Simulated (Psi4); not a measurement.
# InHF (SMILES [F][InH]) at UBP86/def2-TZVP (core potential, sweep point 3)

What is the vertical doublet–quartet gap of InHF at UBP86/def2-TZVP (core potential, sweep point 3)? 

Program for the calculation: Psi4 1.11.

## Step 1: The structure to begin with

InHF: 3 atoms, total charge 0, spin state doublet. SMILES: `[F][InH]`. Geometry: relaxed at PBE0-D4/def2-TZVP.

Bond lengths: F1–In2 1.970 Å, In2–H3 1.779 Å. Angles: F1–In2–H3 113.8°.

## Step 2: The energy at UBP86/def2-TZVP (core potential, sweep point 3)

Contents of fhin.dat:

```
memory 1600 mb

molecule mol {
  0 2
  F      1.088400     0.989500     0.694300
  In    -0.522500     0.355100    -0.244800
  H     -0.576900    -1.409400    -0.462800
  units angstrom
  symmetry c1
}

set basis def2-TZVP
set reference uks
set puream true
set scf_type pk
set dft_radial_points 99
set dft_spherical_points 590
set maxiter 150

e = energy('bp86')
print_variables()
```

Launch:

```sh
$ psi4 -i fhin.dat -o fhin.out -n 1
```

fhin.out:

```text
[...]
    !!!  WARNING: ECP capability is in beta. Please check occupations closely.  !!!
[...]
  Running in c1 symmetry.
[...]
  Nuclear repulsion =   58.542473673905171
[...]
  Multiplicity = 2
[...]
  Nalpha       = 16
  Nbeta        = 15
[...]
    Number of basis functions: 87
[...]
   @UKS iter   1:  -290.52713081558505   -8.30696e-01   8.71944e-03 ADIIS/DIIS
[...]
   @UKS iter  10:  -290.73633818318507   -2.67382e-08   6.48761e-07 DIIS
[...]
   @S^2 Observed:                7.537646816E-01
[...]
    Orbital Energies [Eh]
    ---------------------
    Alpha Occupied:
       1A    -24.209133     2A     -4.498635     3A     -2.943876
       4A     -2.937035     5A     -2.933391     6A     -0.999218
       7A     -0.709348     8A     -0.705820     9A     -0.703165
      10A     -0.701033    11A     -0.695968    12A     -0.396712
      13A     -0.320063    14A     -0.303716    15A     -0.298389
      16A     -0.202806
    Alpha Virtual:
      17A     -0.100405    18A     -0.034874    19A      0.016814
      20A      0.055934    21A      0.067460    22A      0.083494
      23A      0.122021    24A      0.126614    25A      0.143314
[...]
  @UKS Final Energy:  -290.73633818318507
   => Energetics <=
    Nuclear Repulsion Energy =             58.5424736739051710
    One-Electron Energy =                -592.2020880377560843
    Two-Electron Energy =                 270.5747344285207419
    DFT Exchange-Correlation Energy =     -27.6514582478549116
    Empirical Dispersion Energy =           0.0000000000000000
    VV10 Nonlocal Energy =                  0.0000000000000000
    Total Energy =                       -290.7363381831850688
[...]
 Multipole Moments:
 ------------------------------------------------------------------------------------
     Multipole            Electronic (a.u.)      Nuclear  (a.u.)        Total (a.u.)
 ------------------------------------------------------------------------------------
 L = 1.  Multiply by 2.5417464519 to convert [e a0] to [Debye]
 Dipole X            :        -17.1549025           16.1020080           -1.0528945
 Dipole Y            :         -3.2393119            3.0069949           -0.2323169
 Dipole Z            :          0.0000022           -0.0000000            0.0000022
 Magnitude           :                                                    1.0782198
[...]
```

It took 11 s on 1 thread of Intel Xeon Platinum 8488C (Sapphire Rapids), shared host; peak memory 0.66 GiB.

## Step 3: The quartet

Contents of fhin.inp:

```
memory 1600 mb

molecule geom {
  0 4
  F      1.088400     0.989500     0.694300
  In    -0.522500     0.355100    -0.244800
  H     -0.576900    -1.409400    -0.462800
  symmetry c1
}

set globals {
  basis def2-TZVP
  reference uks
  puream true
  scf_type pk
  dft_radial_points 99
  dft_spherical_points 590
  maxiter 150
}

result = energy('bp86')
print_variables()
```

Launch:

```sh
$ psi4 -i fhin.inp -o fhin.out -n 1
```

fhin.out:

```text
[...]
    !!!  WARNING: ECP capability is in beta. Please check occupations closely.  !!!
[...]
  Running in c1 symmetry.
[...]
  Nuclear repulsion =   58.542473673905171
[...]
  Multiplicity = 4
[...]
  Nalpha       = 17
  Nbeta        = 14
[...]
    Number of basis functions: 87
[...]
   @UKS iter   1:  -290.38709906325130   -6.90665e-01   7.13594e-03 DIIS/ADIIS
[...]
   @UKS iter  11:  -290.54034631649864   -2.93978e-07   3.55414e-07 DIIS
[...]
   @S^2 Observed:                3.754945580E+00
[...]
    Orbital Energies [Eh]
    ---------------------
    Alpha Occupied:
       1A    -24.295207     2A     -4.518169     3A     -2.962066
       4A     -2.958472     5A     -2.951928     6A     -1.077465
       7A     -0.736411     8A     -0.726728     9A     -0.720827
      10A     -0.718644    11A     -0.718016    12A     -0.462763
      13A     -0.400292    14A     -0.373412    15A     -0.366397
      16A     -0.237466    17A     -0.123469
    Alpha Virtual:
      18A     -0.062028    19A     -0.010199    20A      0.038630
      21A      0.053797    22A      0.068041    23A      0.098764
      24A      0.103083    25A      0.125964    26A      0.139232
[...]
  @UKS Final Energy:  -290.54034631649864
   => Energetics <=
    Nuclear Repulsion Energy =             58.5424736739051710
    One-Electron Energy =                -590.9569822385085445
    Two-Electron Energy =                 269.4625412561406961
    DFT Exchange-Correlation Energy =     -27.5883790080359645
    Empirical Dispersion Energy =           0.0000000000000000
    VV10 Nonlocal Energy =                  0.0000000000000000
    Total Energy =                       -290.5403463164986420
[...]
 Multipole Moments:
 ------------------------------------------------------------------------------------
     Multipole            Electronic (a.u.)      Nuclear  (a.u.)        Total (a.u.)
 ------------------------------------------------------------------------------------
 L = 1.  Multiply by 2.5417464519 to convert [e a0] to [Debye]
 Dipole X            :        -16.6328481           16.1020080           -0.5308401
 Dipole Y            :         -3.5639310            3.0069949           -0.5569360
 Dipole Z            :          0.0000013           -0.0000000            0.0000013
 Magnitude           :                                                    0.7693952
[...]
```

Wall time 11 s (1 thread of Intel Xeon Platinum 8488C (Sapphire Rapids), shared host); peak memory 0.66 GiB.

## Step 4: What came out

At UBP86/def2-TZVP (core potential, sweep point 3):

| quantity | value |
| --- | --- |
| doublet: total energy | -290.73634 Eh |
| doublet: dipole moment | 2.74 D |
| doublet: HOMO energy (highest over α and β) | -5.52 eV |
| doublet: LUMO energy (lowest over α and β) | -4.43 eV |
| doublet: ⟨S²⟩ | 0.754 |
| quartet: total energy | -290.54035 Eh |
| quartet: dipole moment | 1.96 D |
| quartet: HOMO energy (highest over α and β) | -3.36 eV |
| quartet: ⟨S²⟩ | 3.755 |
| vertical energy of the quartet above the doublet | 5.333 eV |

In words: At this shape the quartet lies 5.33 eV (123 kcal/mol) above the doublet.
